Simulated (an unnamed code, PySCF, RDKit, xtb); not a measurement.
# BNHOF+: from the formula to a structure, part 2 of 2

Task: start from the formula BNHOF+ (charge +1, odd number of electrons), draw up candidate structures, narrow them down in stages, and characterise the one that lies lowest at 298.15 K.

xtb, the unnamed code and PySCF; isolated molecules. The steps go on from the part before.

### Step 13. Density, orbitals and dipole (PBE0/def2-TZVPD)

input.yaml

```yaml
crystal:
  periodic: [false, false, false]
  atoms:
    - {symbol: B, position_ang: [0.409708, -0.071413, -0.457674]}
    - {symbol: F, position_ang: [0.263486, 0.682413, 0.542186]}
    - {symbol: N, position_ang: [0.870586, -0.382001, -1.759057]}
    - {symbol: O, position_ang: [0.160414, -1.338303, -1.039071]}
    - {symbol: H, position_ang: [1.210328, -0.595237, -2.704880]}
basis:
  gaussian:
    orbitals: def2-TZVPD
total_charge: 1
output: {forces: true, orbitals: {seedname: orbitals}}
magnetization:
  spin_polarized: true
  initial_magnetization: 1
hamiltonian:
  xc: pbe0
```

Command:

```sh
$ dft run input.yaml --threads 1 --pin off --max-ram 2610MiB --events-out events.jsonl --progress --plain --runs-dir runs
```

The program printed (excerpt; [...] marks lines left out):

```text
Warning: RAYON_NUM_THREADS=1 ignored (pool sized by the plan → 1); use --threads N
Functional definition: PBE0
  name "PBE0"
[...]
776 factors; their error is unknown
[...]
mean field -6932.50648154 eV, -254.7649141751 hartree, gradient 9.5e-6 eV, S^2 0.760371; 0 other end points of the search recorded, 0 dependent functions left out
[...]
reference -6932.50651007 eV, -254.7649152235 hartree; 15, 14 occupied and 148, 149 virtual orbitals, 776 factors
Total energy: -6932.50651007 eV, -254.7649152235 hartree
Atom 0 at     0.409708    -0.071413    -0.457674 Å, force    -0.057825    -0.054738     0.079342 eV/Å
Atom 1 at     0.263486     0.682413     0.542186 Å, force     0.060528    -0.281760    -0.386716 eV/Å
Atom 2 at     0.870586    -0.382001    -1.759057 Å, force    -0.446691    -0.582603     0.469486 eV/Å
Atom 3 at     0.160414    -1.338303    -1.039071 Å, force     0.465652     0.859841    -0.263507 eV/Å
Atom 4 at     1.210328    -0.595237    -2.704880 Å, force    -0.021664     0.059261     0.101394 eV/Å
Dipole moment:     0.280377    -0.065574    -0.681365 e Å
```

It took 7.2 s on 1 thread of Arm Neoverse V1, shared host.

### Step 14. Frequencies after a tight-binding relaxation (GFN2-xTB)

start.xyz

```xyz
5
c085a
B      0.409708    -0.071413    -0.457674
F      0.263486     0.682413     0.542186
N      0.870586    -0.382001    -1.759057
O      0.160414    -1.338303    -1.039071
H      1.210328    -0.595237    -2.704880
```

Command:

```sh
$ xtb start.xyz --gfn 2 --ohess tight --chrg 1 --uhf 1
```

The program printed (excerpt; [...] marks lines left out):

```text
* xtb version 6.7.1
[...]
          :  # basis functions                  17          :
[...]
          :  # electrons                        21          :
[...]
          :  Hamiltonian                  GFN2-xTB          :
[...]
          :  net charge                          1          :
          :  unpaired electrons                  1          :
[...]
   *** convergence criteria satisfied after 11 iterations ***
[...]
   *** GEOMETRY OPTIMIZATION CONVERGED AFTER 10 ITERATIONS ***
[...]
   *** convergence criteria satisfied after 3 iterations ***
[...]
         ::                     SUMMARY                     ::
         :::::::::::::::::::::::::::::::::::::::::::::::::::::
         :: total energy             -12.890226054067 Eh    ::
         :: gradient norm              0.000343331383 Eh/a0 ::
         :: HOMO-LUMO gap              5.468603327081 eV    ::
         ::.................................................::
         :: SCC energy               -12.971984853453 Eh    ::
         :: -> isotropic ES            0.187407268236 Eh    ::
         :: -> anisotropic ES         -0.001136144017 Eh    ::
         :: -> anisotropic XC          0.005627289118 Eh    ::
         :: -> dispersion             -0.001171536190 Eh    ::
         :: repulsion energy           0.081758799386 Eh    ::
         :: add. restraining           0.000000000000 Eh    ::
         :: total charge               1.000000000000 e     ::
         :::::::::::::::::::::::::::::::::::::::::::::::::::::
[...]
        11        1.0000           -0.7123523             -19.3841 (HOMO)
        12                         -0.5113849             -13.9155 (LUMO)
[...]
     #   Z          covCN         q      C6AA      α(0)
     1   5          2.349     0.583    19.389     8.396
     2   9          0.722    -0.010     9.456     3.631
     3   7          2.618     0.077    19.914     6.628
     4   8          1.705     0.000    14.482     5.138
     5   1          0.859     0.349     0.583     1.196
[...]
          | TOTAL ENERGY              -12.890226054067 Eh   |
          | TOTAL ENTHALPY            -12.862620683756 Eh   |
          | TOTAL FREE ENERGY         -12.893797774045 Eh   |
          | GRADIENT NORM               0.000343389804 Eh/α |
[...]
```

### Step 15. Electronic excitations (TD-B3LYP/def2-SVPD)

start.xyz, as its differences from that of step 14:

```diff
@@ -1,3 +1,3 @@
 5
-c085a
+
 B      0.409708    -0.071413    -0.457674
```

job.py

```python
from pyscf import gto, dft, tdscf

mol = gto.M(
    atom='start.xyz',
    max_memory=1860,
    verbose=3,
    basis='def2-svpd',
    spin=1,
    charge=1,
)

myscf = dft.UKS(mol, xc='b3lyp')
myscf = myscf.density_fit(auxbasis='def2-universal-jkfit')
myscf.max_cycle = 100
myscf.grids.level = 2
myscf.kernel()
if not myscf.converged:
    myscf = myscf.newton().run(myscf.mo_coeff, myscf.mo_occ)

e_final = myscf.e_tot
print('E = %.10f Eh' % e_final)

td = myscf.TDA()
td.nstates = 5
td.kernel()
td.analyze()
roots = td.e * 27.211386
osc = td.oscillator_strength()
print('state   eV      nm      f')
for i, (w, f) in enumerate(zip(roots, osc), 1):
    print('%3d %9.4f %8.1f %9.5f' % (i, w, 1239.842 / w, f))
```

Command:

```sh
$ OMP_NUM_THREADS=1 python job.py
```

The program printed:

```text
WARN: HOMO -0.247998312747851 >= LUMO -0.247998312747851

converged SCF energy = -254.741774748233  <S^2> = 0.75869724  2S+1 = 2.0086784
E = -254.7417747482 Eh
Excitation energies (eV)
[4.07856114 5.93555895 6.6874228  7.04873715 7.6590447 ]

** Excitation energies and oscillator strengths **
state   eV      nm      f
  1    4.0786    304.0   0.00000
  2    5.9356    208.9   0.03071
  3    6.6874    185.4   0.00016
  4    7.0487    175.9   0.00000
  5    7.6590    161.9   0.00029
```

The roots found:

```tsv
excited state	energy (eV)	strength
1	4.079	0.0000
2	5.936	0.0307
3	6.687	0.0002
4	7.049	0.0000
5	7.659	0.0003
```

### Step 16. One electron fewer at the same geometry (PBE0/def2-TZVPD)

input.yaml

```yaml
crystal:
  periodic: [false, false, false]
  atoms:
    - {symbol: B, position_ang: [0.409708, -0.071413, -0.457674]}
    - {symbol: F, position_ang: [0.263486, 0.682413, 0.542186]}
    - {symbol: "N", position_ang: [0.870586, -0.382001, -1.759057]}
    - {symbol: O, position_ang: [0.160414, -1.338303, -1.039071]}
    - {symbol: H, position_ang: [1.210328, -0.595237, -2.704880]}
basis:
  gaussian:
    orbitals: def2-TZVPD
total_charge: 2
hamiltonian:
  xc: {name: PBE0}
```

Command:

```sh
$ dft run input.yaml --threads 1 --pin off --max-ram 2610MiB --events-out events.jsonl --progress --plain --runs-dir runs
```

The program printed:

```text
Warning: RAYON_NUM_THREADS=1 ignored (pool sized by the plan → 1); use --threads N
[... 2 set-up lines as earlier in the session ...]
  parameter a = 0.25
  parameter kappa = 0.804
  parameter beta = 0.06672455060314922
  exchange = (1 - a)*pbe_x(kappa = kappa, mu = beta*pi^2/3) + a*exact_x
  correlation = pbe_c(beta = beta)
776 factors; their error is unknown
mean field evaluation 1: about -6898.5010 eV, gradient 1.0e2 eV
mean field evaluation 2: about -6797.4941 eV, gradient 2.2e2 eV
mean field evaluation 4: about -6910.1448 eV, gradient 3.7e1 eV
mean field evaluation 8: about -6912.5955 eV, gradient 1.7e-1 eV
mean field evaluation 16: about -6912.6058 eV, gradient 3.4e-4 eV
mean field -6912.60584194 eV, -254.0335791586 hartree, gradient 7.2e-5 eV, S^2 0.000000; 0 other end points of the search recorded, 0 dependent functions left out
reference -6912.60586121 eV, -254.0335798670 hartree; 14, 14 occupied and 149, 149 virtual orbitals, 776 factors
Total energy: -6912.60586121 eV, -254.0335798670 hartree
```

Run time: 3.6 s. Hardware: 1 thread of Arm Neoverse V1, shared host.

Difference from the parent: 19.90 eV. Only this spin of the product was run; a higher spin can lie lower.

### Step 17. One electron more at the same geometry (PBE0/def2-TZVPD)

input.yaml, as its differences from that of step 16:

```diff
@@ -11,4 +11,5 @@
     orbitals: def2-TZVPD
-total_charge: 2
 hamiltonian:
-  xc: {name: PBE0}
+  xc: pbe0
+scf:
+  lower_state_search: "off"
```

Command:

```sh
$ dft run input.yaml --threads 1 --pin off --max-ram 2610MiB --events-out events.jsonl --progress --plain --runs-dir runs
```

The program printed (excerpt; [...] marks lines left out):

```text
Warning: RAYON_NUM_THREADS=1 ignored (pool sized by the plan → 1); use --threads N
[... 2 set-up lines as earlier in the session ...]
[...]
776 factors; their error is unknown
[...]
mean field -6941.11310589 eV, -255.0812017862 hartree, gradient 1.6e-6 eV, S^2 0.000000; 0 other end points of the search recorded, 0 dependent functions left out
reference -6941.11314366 eV, -255.0812031741 hartree; 15, 15 occupied and 148, 148 virtual orbitals, 776 factors
Total energy: -6941.11314366 eV, -255.0812031741 hartree
Checks for a lower state left out: stability, starts, cluster_reference, orbital_swaps, neighbouring_geometries, increment
```

Run time: 2.2 s. Hardware: 1 thread of Arm Neoverse V1, shared host.

Parent less the species with the added electron: 8.61 eV.

### Step 18. The quartet at the same geometry (PBE0/def2-TZVPD)

input.yaml, as its differences from that of step 17:

```diff
@@ -9,7 +9,5 @@
 basis:
-  gaussian:
-    orbitals: def2-TZVPD
-hamiltonian:
-  xc: pbe0
-scf:
-  lower_state_search: "off"
+  gaussian: {orbitals: def2-TZVPD}
+total_charge: 1
+magnetization: {spin_polarized: true, initial_magnetization: 3}
+hamiltonian: {xc: pbe0}
```

Command:

```sh
$ dft run input.yaml --threads 1 --pin off --max-ram 2610MiB --events-out events.jsonl --progress --plain --runs-dir runs
```

The program printed (excerpt; [...] marks lines left out):

```text
Warning: RAYON_NUM_THREADS=1 ignored (pool sized by the plan → 1); use --threads N
[... 7 set-up lines as earlier in the session ...]
776 factors; their error is unknown
mean field evaluation 1: about -6915.4219 eV, gradient 5.2e1 eV
mean field evaluation 2: about -6907.0290 eV, gradient 7.1e1 eV
mean field evaluation 4: about -6923.5352 eV, gradient 7.7e0 eV
mean field evaluation 8: about -6923.7631 eV, gradient 1.8e-1 eV
mean field evaluation 16: about -6923.7852 eV, gradient 3.7e-3 eV
mean field evaluation 32: about -6923.7852 eV, gradient 2.3e-5 eV
mean field -6923.78515192 eV, -254.4444112229 hartree, gradient 2.3e-5 eV, S^2 3.773437; 4 other end points of the search recorded, 0 dependent functions left out
reference -6923.78519266 eV, -254.4444127202 hartree; 16, 13 occupied and 147, 150 virtual orbitals, 776 factors
Total energy: -6923.78519266 eV, -254.4444127202 hartree
```

Run time: 18 s. Hardware: 1 thread of Arm Neoverse V1, shared host.

It lies 8.72 eV above the doublet.

### Step 19. Stability of the SCF solution (PBE0/def2-SVP)

job.py

```python
# BFHNO
from pyscf import gto, dft

mol = gto.M(
    atom=[
    ('B', (0.409708, -0.071413, -0.457674)),
    ('F', (0.263486, 0.682413, 0.542186)),
    ('N', (0.870586, -0.382001, -1.759057)),
    ('O', (0.160414, -1.338303, -1.039071)),
    ('H', (1.210328, -0.595237, -2.704880)),
],
    spin=1,
    charge=1,
    basis='def2-svp',
    max_memory=1860,
    verbose=3,
)

mf = dft.UKS(mol)
mf.xc = 'pbe0'
mf = mf.density_fit(auxbasis='def2-universal-jkfit')
mf.grids.level = 3
mf.max_cycle = 100
mf.kernel()
if not mf.converged:
    mf = mf.newton().run(mf.mo_coeff, mf.mo_occ)

e_tot = mf.e_tot
print('Final energy', e_tot)
mo_i, mo_e, stable_i, stable_e = mf.stability(internal=True, external=True, return_status=True)
print('stable: internal', stable_i, 'external', stable_e)
```

Command:

```sh
$ OMP_NUM_THREADS=1 python job.py
```

The program printed:

```text
WARN: HOMO -0.243732775612685 >= LUMO -0.243732775612683

converged SCF energy = -254.462205142481  <S^2> = 0.75994608  2S+1 = 2.0099215
Final energy -254.46220514248085
<class 'pyscf.df.df_jk.DFUKS'> wavefunction is stable in the internal stability analysis
<class 'pyscf.df.df_jk.DFUKS'> wavefunction is stable in the real -> complex stability analysis
<class 'pyscf.df.df_jk.DFUKS'> wavefunction has an UHF/UKS -> GHF/GKS instability
stable: internal True external False
```

The stability test raises a flag; for an open shell a flag towards a general spinor solution can be the free rotation of the spin.

### Step 20. Summary of results

This closing draws on all 2 parts.

| quantity | value |
| --- | --- |
| lowest structure found | [F][B]1[NH][O]1 ‡, doublet, Cs |
| next finalist | [NH]O[B+]F, doublet, 18.5 kcal/mol higher in G |
| share at equilibrium, among the finalists | 100.0 % |
| funnel | 11 starts, 8 minima at GFN2-xTB, 5 screening runs, 3 relaxed, 3 ranked |
| harmonic wavenumbers, lowest and highest (B3LYP/6-31G*) | 287 and 3483 cm⁻¹ |
| rotational constants, same geometry | 1.059, 0.2202, 0.1823 cm⁻¹ |
| HOMO energy (highest over α and β) (PBE0/def2-TZVPD) | -16.68 eV |
| LUMO energy (lowest over α and β) (PBE0/def2-TZVPD) | -11.37 eV |
| lowest excitation (TD-B3LYP/def2-SVPD) | 4.08 eV (f = 0.000) |
| strongest of the states computed, same level | 5.94 eV (f = 0.031) |
| vertical ionisation energy (to the singlet ion of charge +2) | 19.90 eV |
| vertical recombination energy (electron added) | 8.61 eV |
| vertical quartet less doublet | +8.72 eV |

**Reading.** The search ends on `[F][B]1[NH][O]1` ‡. Among the finalists first place is clear (18.5 kcal/mol); structures outside the list aren't covered. B3LYP/6-31G*, HF/def2-SVP and MP2/def2-SVP already put its bonding pattern lowest among the structures in one piece. The stability test raises a flag; for an open shell a flag towards a general spinor solution can be the free rotation of the spin. The search is not exhaustive (a finite list of starts, one conformer a finalist), so a lower isomer can't be ruled out.

‡ marks the bonded skeleton alone, with all bonds drawn single: no Lewis structure was assigned that passes a check against the bond lengths.
